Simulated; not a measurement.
# CH7GaS: search for a transition state

Is there a first-order saddle for this four-centre ligand exchange, which should form Ga1–S6, C2–H5 and break Ga1–C2, H5–S6, and which two structures does it connect?

Method: PBE0-D4, def2-SVP first, then def2-TZVP; program: unnamed code, Gaussian basis.

152 further runs of the same task are left out: 152 set aside as unsound or not needed.

## (1) Starting geometry

The guess: 10 atoms, charge 0, spin multiplicity 1.

Atoms are counted from 1 here; the program's logs count them from 0.

Bond lengths: Ga1–C2 2.151 Å, Ga1–H3 1.547 Å, Ga1–H4 1.542 Å, Ga1–H5 1.804 Å, Ga1–S6 2.395 Å, C2–H7 1.100 Å, C2–H8 1.096 Å, C2–H9 1.097 Å, H5–S6 1.636 Å, S6–H10 1.333 Å. Angles: C2–Ga1–H3 110.8°, C2–Ga1–H4 114.9°, C2–Ga1–H5 46.9°, C2–Ga1–S6 89.9°, H3–Ga1–H4 119.1°, H3–Ga1–H5 120.5°, H3–Ga1–S6 108.4°, H4–Ga1–H5 119.9°, H4–Ga1–S6 109.7°, H5–Ga1–S6 43.1°, Ga1–C2–H7 95.4°, Ga1–C2–H8 129.3°, Ga1–C2–H9 111.1°, H7–C2–H8 104.1°, H7–C2–H9 105.9°, H8–C2–H9 107.7°, Ga1–H5–S6 88.1°, Ga1–S6–H5 48.9° and more.

Coordinates:

```
Ga   -0.8539    0.1658    0.6915
C     0.4966    0.7354   -0.8822
H    -2.1386   -0.4692    0.1087
H    -0.9776    1.1842    1.8425
H     0.7727   -0.4308    0.1882
S     0.6381   -1.5949    1.3302
H     0.0498    1.7266   -1.0481
H     1.5740    0.9317   -0.8355
H     0.3017    0.1611   -1.7967
H     0.1372   -2.4099    0.4014
```

Distances that are to change: Ga1–S6 2.39 Å, C2–H5 1.61 Å, Ga1–C2 2.15 Å, H5–S6 1.64 Å.

## (2) Constrained relaxation of the guess

Input file hold/in.yaml:

```yaml
crystal:
  periodic: [false, false, false]
  atoms:
    - {symbol: Ga, position_ang: [-0.853900, 0.165800, 0.691500]}
    - {symbol: C, position_ang: [0.496600, 0.735400, -0.882200]}
    - {symbol: H, position_ang: [-2.138600, -0.469200, 0.108700]}
    - {symbol: H, position_ang: [-0.977600, 1.184200, 1.842500]}
    - {symbol: H, position_ang: [0.772700, -0.430800, 0.188200]}
    - {symbol: S, position_ang: [0.638100, -1.594900, 1.330200]}
    - {symbol: H, position_ang: [0.049800, 1.726600, -1.048100]}
    - {symbol: H, position_ang: [1.574000, 0.931700, -0.835500]}
    - {symbol: H, position_ang: [0.301700, 0.161100, -1.796700]}
    - {symbol: H, position_ang: [0.137200, -2.409900, 0.401400]}
basis:
  gaussian: {orbitals: def2-SVP}
hamiltonian: {xc: pbe0, dispersion: d4}
relax: {f_tol: 0.04, max_steps: 150, escape_saddle: false, constraints: [{distance: [0, 5]}, {distance: [1, 4]}, {distance: [0, 1]}, {distance: [4, 5]}]}
```

The run is started by

```sh
dft run in.yaml --threads 4 --pin off --events-out ev --progress --plain --max-ram 9574MiB
```

Further steps of the session: A starting Hessian; Saddle search in the small basis; Saddle search in triple zeta; Checking the order of the point; Relaxing after a step of 0.30 Å one way along the mode; Relaxing after a step of 0.30 Å the other way along the mode.

Q: Predict the outcome of this session. Wanted: imaginary mode; barrier from the start side; barrier from the end side; energy of the step; pairs that change; zero-point energy at the saddle.

**Answer**, as computed:

| quantity | value |
| --- | --- |
| imaginary mode | 1141i cm⁻¹ |
| barrier from the start side | 76.1 kJ/mol |
| barrier from the end side | 161.1 kJ/mol |
| energy of the step | -85.0 kJ/mol |
| pairs that change | Ga1–S6 tightened, C2–H5 formed, Ga1–C2 broken, H5–S6 broken |
| zero-point energy at the saddle | 1.764 eV |

**Reading.** The point has a single imaginary mode (1141i cm⁻¹), as a transition state must. The two relaxations end on the structures that were planned. At PBE0-D4/def2-TZVP the electronic barrier is 76.1 kJ/mol, about 31 kT at 298 K, and the step runs 85.0 kJ/mol downhill. The barrier is thin enough for tunnelling; the leading (Wigner) term alone is a factor of 2.3 at 298 K. Lower complexes than these ends may exist.

Cost: 160 of the runs behind this (inputs of 3 to 10 atoms) took 0.15 to 84 s of wall time each (median 1.4 s), on 4 threads of Arm Neoverse V2. Of these: PBE0-D4/def2-TZVPP (7 runs, 3 to 10 atoms), 0.2 to 2.4 s each; PBE0-D4/def2-SVP (5 runs, 10 atoms), 0.9 to 49 s each; PBE0-D4/def2-TZVP relaxation (4 runs, 3 to 7 atoms), 0.55 to 4.5 s each; PBE0-D4/def2-TZVP vibrational analysis (7 runs, 3 to 10 atoms), 0.7 to 84 s each; PBE0-D4/def2-TZVP (2 runs, 10 atoms), 48 to 84 s each. This isn't a like-for-like benchmark. The hosts were shared with other jobs. The program was a development build.
